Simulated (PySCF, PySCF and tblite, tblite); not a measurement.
# C7H8OS: a path driven as rotation about a bond, and NMR exchange, part 2 of 2

PySCF and tblite. Atoms count from 0. Earlier steps stand in the parts before.

## 7. Shieldings, saddle of leg 1: PBE0/pcSseg-1 in dimethylsulfoxide

The job: settings as JSON, then the geometry in Å.

```
{"job": {"kind": "nmr", "xc": "PBE0", "basis": "pcSseg-1", "solvent": "dimethylsulfoxide", "pop": false}, "charge": 0, "multiplicity": 1}
C      2.780960    -0.209990    -0.568243
S      2.098177     0.950421     0.661464
C      1.089263    -0.209696     1.555468
C     -0.183245    -0.491324     1.290179
C     -1.029562     0.050572     0.254279
C     -2.362584    -0.393625    -0.007408
C     -2.815073     0.352763    -1.044909
O     -1.872990     1.224441    -1.446917
C     -0.800566     1.042265    -0.667726
H      3.316701    -1.003941    -0.056489
H      3.461349     0.361158    -1.190434
H      1.969865    -0.615839    -1.165603
H      1.609171    -0.691980     2.369910
H     -0.669162    -1.234405     1.912651
H     -2.890891    -1.164296     0.515757
H     -3.749792     0.361996    -1.569576
H      0.048379     1.671479    -0.842400
```

Output:

```text
coarse grid: 15272 points
cycle   1  E = -744.2191986146  dE =  1.581e+00  |g| = 4.256e-01  |ddm| = 4.050e+00
cycle   2  E = -744.2159469659  dE =  3.252e-03  |g| = 4.752e-01  |ddm| = 7.606e-01
cycle   3  E = -744.2594005278  dE = -4.345e-02  |g| = 8.159e-02  |ddm| = 3.613e-01
cycle   4  E = -744.2605175334  dE = -1.117e-03  |g| = 2.766e-02  |ddm| = 7.215e-02
cycle   5  E = -744.2606569147  dE = -1.394e-04  |g| = 1.089e-02  |ddm| = 3.159e-02
cycle   6  E = -744.2606830359  dE = -2.612e-05  |g| = 3.256e-03  |ddm| = 1.204e-02
cycle   7  E = -744.2606853674  dE = -2.331e-06  |g| = 7.296e-04  |ddm| = 2.993e-03
final grid: 144392 points
cycle   8  E = -744.3276314079  dE = -2.897e-05  |g| = 1.227e-02  |ddm| = 4.232e-02
cycle   9  E = -744.3276002051  dE =  3.120e-05  |g| = 1.783e-02  |ddm| = 2.228e-02
cycle  10  E = -744.3276619565  dE = -6.175e-05  |g| = 2.256e-03  |ddm| = 1.346e-02
cycle  11  E = -744.3276630088  dE = -1.052e-06  |g| = 2.330e-04  |ddm| = 1.840e-03
cycle  12  E = -744.3276630188  dE = -1.005e-08  |g| = 1.292e-04  |ddm| = 3.363e-04
cycle  13  E = -744.3276630230  dE = -4.150e-09  |g| = 3.269e-05  |ddm| = 1.372e-04
cycle  14  E = -744.3276630232  dE = -2.374e-10  |g| = 1.231e-05  |ddm| = 3.957e-05
converged SCF energy = -744.3276630232

GIAO shielding tensors (ppm)
atom      isotropic    diamagn.    paramagn.     s11        s22        s33       span
  0 C      164.660     250.740     -86.079    140.412    164.747    188.823     48.412
  1 S      560.957    1058.472    -497.515    408.200    517.311    757.361    349.161
  2 C       54.602     259.417    -204.815    -41.286     60.665    144.427    185.713
  3 C       45.646     250.585    -204.940    -71.367     57.808    150.495    221.862
  4 C       58.836     256.259    -197.422    -15.297     42.463    149.343    164.641
  5 C       66.749     248.816    -182.067    -20.621     68.629    152.240    172.862
  6 C       39.052     252.649    -213.598    -39.694     46.674    110.175    149.870
  7 O       32.750     398.736    -365.986   -105.932    -53.711    257.893    363.825
  8 C       35.946     252.331    -216.385    -33.497     32.012    109.324    142.821
  9 H       29.216      29.288      -0.072     24.324     26.682     36.641     12.318
 10 H       29.627      29.097       0.529     24.958     26.163     37.759     12.801
 11 H       29.356      31.526      -2.170     23.379     29.888     34.800     11.421
 12 H       24.920      30.734      -5.814     20.161     25.500     29.100      8.939
 13 H       24.309      30.860      -6.551     20.671     23.835     28.421      7.750
 14 H       24.760      31.240      -6.481     22.630     25.254     26.394      3.764
 15 H       23.960      28.365      -4.406     20.953     24.998     25.928      4.975
 16 H       21.943      31.606      -9.662     15.913     20.746     29.171     13.258
```

It took 45 s on 1 thread of Intel Xeon Platinum 8259CL at 2.50GHz, shared host; peak memory 1.1 GiB.

In short: HOMO -6.49 eV, LUMO -1.05 eV; dipole 2.66 D.

## 8. Shieldings, end: PBE0/pcSseg-1 in dimethylsulfoxide

The job: settings as JSON, then the geometry in Å.

```
{"job": {"kind": "nmr", "xc": "PBE0", "basis": "pcSseg-1", "solvent": "dimethylsulfoxide", "pop": false}, "charge": 0, "multiplicity": 1}
C      2.125768    -0.186052    -1.015276
S      2.449996     0.564764     0.610291
C      1.192586    -0.116132     1.631563
C     -0.086328    -0.351096     1.335218
C     -0.818933     0.047527     0.153648
C     -1.940625    -0.631797    -0.410208
C     -2.359362     0.128392    -1.453076
O     -1.600555     1.231608    -1.573939
C     -0.671243     1.179239    -0.606666
H      1.727006    -1.183415    -0.864814
H      3.087284    -0.234391    -1.516512
H      1.431851     0.416926    -1.593182
H      1.584048    -0.370876     2.604709
H     -0.674216    -0.892413     2.066962
H     -2.354388    -1.561864    -0.078150
H     -3.155973     0.001048    -2.158842
H     -0.001495     2.011845    -0.517325
```

Output:

```text
coarse grid: 15272 points
cycle   1  E = -744.2168711999  dE =  1.600e+00  |g| = 4.340e-01  |ddm| = 4.034e+00
cycle   2  E = -744.2111165562  dE =  5.755e-03  |g| = 4.912e-01  |ddm| = 7.721e-01
cycle   3  E = -744.2586421429  dE = -4.753e-02  |g| = 8.088e-02  |ddm| = 3.859e-01
cycle   4  E = -744.2598067452  dE = -1.165e-03  |g| = 2.667e-02  |ddm| = 7.486e-02
cycle   5  E = -744.2599472509  dE = -1.405e-04  |g| = 9.401e-03  |ddm| = 2.884e-02
cycle   6  E = -744.2599666608  dE = -1.941e-05  |g| = 3.132e-03  |ddm| = 1.048e-02
cycle   7  E = -744.2599688077  dE = -2.147e-06  |g| = 7.304e-04  |ddm| = 2.950e-03
final grid: 144392 points
cycle   8  E = -744.3271959691  dE = -3.799e-05  |g| = 1.226e-02  |ddm| = 4.147e-02
cycle   9  E = -744.3271653397  dE =  3.063e-05  |g| = 1.766e-02  |ddm| = 2.277e-02
cycle  10  E = -744.3272268610  dE = -6.152e-05  |g| = 2.369e-03  |ddm| = 1.382e-02
cycle  11  E = -744.3272280180  dE = -1.157e-06  |g| = 2.683e-04  |ddm| = 1.909e-03
cycle  12  E = -744.3272280317  dE = -1.376e-08  |g| = 1.414e-04  |ddm| = 3.930e-04
cycle  13  E = -744.3272280367  dE = -4.909e-09  |g| = 3.778e-05  |ddm| = 1.594e-04
cycle  14  E = -744.3272280370  dE = -3.247e-10  |g| = 1.337e-05  |ddm| = 4.960e-05
converged SCF energy = -744.3272280370

GIAO shielding tensors (ppm)
atom      isotropic    diamagn.    paramagn.     s11        s22        s33       span
  0 C      162.672     251.586     -88.914    138.025    157.732    192.260     54.236
  1 S      532.135    1056.405    -524.270    362.270    496.921    737.214    374.944
  2 C       51.203     257.773    -206.570    -43.699     51.566    145.742    189.441
  3 C       57.972     250.067    -192.095    -49.817     69.399    154.333    204.149
  4 C       57.099     257.119    -200.020    -19.657     41.495    149.459    169.115
  5 C       67.642     249.060    -181.418    -19.762     67.709    154.979    174.741
  6 C       38.919     253.350    -214.431    -37.825     45.268    109.313    147.137
  7 O       38.548     398.454    -359.906    -96.895    -50.309    262.848    359.744
  8 C       35.312     254.217    -218.905    -42.323     33.021    115.240    157.563
  9 H       30.461      30.959      -0.499     26.286     27.972     37.124     10.838
 10 H       29.175      28.561       0.614     23.826     26.885     36.815     12.989
 11 H       28.532      31.693      -3.161     22.650     28.742     34.205     11.555
 12 H       24.962      29.624      -4.662     20.765     25.429     28.693      7.927
 13 H       24.717      30.276      -5.560     21.095     25.002     28.053      6.958
 14 H       24.824      31.712      -6.888     22.756     25.205     26.510      3.755
 15 H       23.975      28.868      -4.893     20.997     24.839     26.088      5.092
 16 H       23.704      32.277      -8.572     20.044     22.560     28.510      8.466
```

Run time: 60 s. Hardware: 1 thread of Intel Xeon Platinum 8259CL at 2.50GHz, shared host; peak memory 1.1 GiB.

This run: HOMO -6.08 eV, LUMO -0.77 eV; dipole 2.30 D.

## 9. Barriers, rates and exchange

The job: settings as JSON, then the geometry in Å.

```
{"job": {"smiles": "CS/C=C\\c1ccoc1", "charge": 0, "mult": 1, "motion": "rotation", "what": "enol ether", "atoms": [2, 1], "drives": [{"terms": [["t", [3, 2, 1, 0], 0.5], ["t", [12, 2, 1, 0], 0.5]], "by": 180, "n": 12}], "study": "path", "level": {"kind": "nmr", "xc": "PBE0", "basis": "pcSseg-1", "solvent": "dimethylsulfoxide"}, "fields": [100, 400, 600], "first": 3, "seed": 535, "kind": "path"}, "charge": 0, "multiplicity": 1}
C      3.586328    -0.100468    -0.242140
S      1.881597     0.371530    -0.671539
C      1.011891    -0.651003     0.451516
C     -0.314114    -0.730648     0.591554
C     -1.323618    -0.006186    -0.136477
C     -2.731650    -0.142739     0.065056
C     -3.325559     0.705011    -0.810842
O     -2.403735     1.357468    -1.540273
C     -1.198767     0.928551    -1.133548
H      3.780927     0.141709     0.798694
H      4.241120     0.477989    -0.885511
H      3.728749    -1.161304    -0.426864
H      1.665690    -1.252114     1.063458
H     -0.694989    -1.417145     1.336598
H     -3.214449    -0.788267     0.770115
H     -4.355540     0.928774    -1.007050
H     -0.340880     1.350873    -1.615570
```

Output:

```text
stationary points (kcal/mol above the start)
  n  kind          group   xTB      DFT    lowest mode
  0  minimum      Cs       0.00     0.00      29.6
  1  saddle       C1       3.83     4.22     -60.6
  2  minimum      C1       3.06     3.99      45.0

GFN2-xTB energies: T/K, barrier G, reaction G (kcal/mol), k forward, k back (1/s)
 150.00     3.89     3.18   1.34e+07   2.93e+11
 200.00     3.99     3.22    3.6e+08   5.91e+11
 250.00     4.11     3.25   2.66e+09   9.23e+11
 298.15     4.23     3.28   9.84e+09   1.25e+12
 350.00     4.37     3.31   2.72e+10    1.6e+12
 400.00     4.51     3.35    5.7e+10   1.92e+12
 500.00     4.82     3.41   1.63e+11   2.52e+12

PBE0/pcSseg-1 + D3(BJ), IEF-PCM dimethylsulfoxide energies: T/K, barrier G, reaction G (kcal/mol), k forward, k back (1/s)
 150.00     4.27     4.11   3.73e+06   1.83e+12
 200.00     4.38     4.15   1.38e+08   2.34e+12
 250.00     4.49     4.18   1.24e+09   2.77e+12
 298.15     4.61     4.21   5.17e+09   3.15e+12
 350.00     4.75     4.24   1.57e+10    3.5e+12
 400.00     4.89     4.27   3.53e+10   3.82e+12
 500.00     5.20     4.33   1.11e+11   4.36e+12
```

Barriers by level (kcal/mol; entropies in cal/(mol K)). Zero-point and thermal terms come from xTB in every row. ΔG‡ leaves symmetry out; the rate counts equivalent paths (a factor of 2); effective ΔG‡, where given, is the barrier that would give that rate by Eyring's equation alone:

| level | ΔE‡ | with zero-point | ΔH‡ | ΔS‡ | ΔG‡ (298 K) | ΔE of reaction | k at 298 K (1/s) | effective ΔG‡ |
| --- | --- | --- | --- | --- | --- | --- | --- | --- |
| GFN2-xTB | 3.84 | 3.69 | 3.18 | -3.5 | 4.23 | 3.06 | 9.8e+09 | 3.82 |
| PBE0/pcSseg-1 + D3(BJ), IEF-PCM dimethylsulfoxide | 4.22 | 4.07 | 3.56 | -3.5 | 4.61 | 3.99 | 5.2e+09 | 4.20 |

Sites that the driver pairs across this motion, and where their lines would merge (no couplings; faster rotations or exchange between molecules can average them sooner):

| nucleus | sites: shielding (ppm) | proton frequency (MHz) | spread (Hz) | coalescence (K) | lines at 298 K |
| --- | --- | --- | --- | --- | --- |
| ¹³C | C3: 67.2; C3 (end): 58.0 | 600 | 1396 | not given | – |
| ¹³C | C8: 40.9; C8 (end): 35.3 | 600 | 849 | not given | – |
| ¹³C | C2: 48.1; C2 (end): 51.2 | 600 | 473 | not given | – |
| ¹H | H12: 25.31; H12 (end): 24.96 | 600 | 209 | not given | – |
| ¹H | H9, H10, H11: 29.05; H9, H10, H11 (end): 29.39 | 600 | 201 | not given | – |
| ¹³C | C0: 163.9; C0 (end): 162.7 | 600 | 182 | not given | – |
| ¹H | H13: 24.85; H13 (end): 24.72 | 600 | 81 | not given | – |
| ¹³C | C6: 38.5; C6 (end): 38.9 | 600 | 64 | not given | – |

A dash: the driver gave no coalescence for this row (it judged the minor form too scarce).

Rows that set an atom against itself at the end compare its shielding in the two forms.

## 10. Nudged elastic band, band settings drawn wide

The job: settings as JSON, then the geometry in Å.

```
{"job": {"images": 13, "spring": 3.0, "start": "idpp", "climb": true, "fmax": 0.1, "method": "GFN1-xTB", "steps": 200, "xc": "GFN1-xTB", "basis": "xTB", "kind": "neb"}, "charge": 0, "multiplicity": 1}
C      3.586328    -0.100468    -0.242140
S      1.881597     0.371530    -0.671539
C      1.011891    -0.651003     0.451516
C     -0.314114    -0.730648     0.591554
C     -1.323618    -0.006186    -0.136477
C     -2.731650    -0.142739     0.065056
C     -3.325559     0.705011    -0.810842
O     -2.403735     1.357468    -1.540273
C     -1.198767     0.928551    -1.133548
H      3.780927     0.141709     0.798694
H      4.241120     0.477989    -0.885511
H      3.728749    -1.161304    -0.426864
H      1.665690    -1.252114     1.063458
H     -0.694989    -1.417145     1.336598
H     -3.214449    -0.788267     0.770115
H     -4.355540     0.928774    -1.007050
H     -0.340880     1.350873    -1.615570
```

Output:

```text
image   E - E0 / eV
  0       0.0000
  1      -0.0135
  2       0.0072
  3       0.0383
  4       0.0779
  5       0.1218
  6       0.1625
  7       0.1923
  8       0.2062
  9       0.2021
 10       0.1838
 11       0.1608
 12       0.1628
```

The highest point is number 8, 4.8 kcal/mol above the first.

## 11. Summary of results

What follows sums up all 2 parts.

```
                                                   quantity                             value
barrier (PBE0/pcSseg-1 + D3(BJ), IEF-PCM dimethylsulfoxide)  ΔE‡ 4.2, ΔG‡(298 K) 4.6 kcal/mol
                                         barrier (GFN2-xTB)                  ΔE‡ 3.8 kcal/mol
                                              rate at 298 K                       5.2e+09 s⁻¹
                                            end of the path       4.0 kcal/mol from the start
```

The barrier is 4.2 kcal/mol at the DFT level (xTB: 3.8); with thermal terms and the count of paths the DFT value gives a rate of 5.2e+09 s⁻¹ at 298 K. An error of 1.4 kcal/mol changes that rate tenfold.
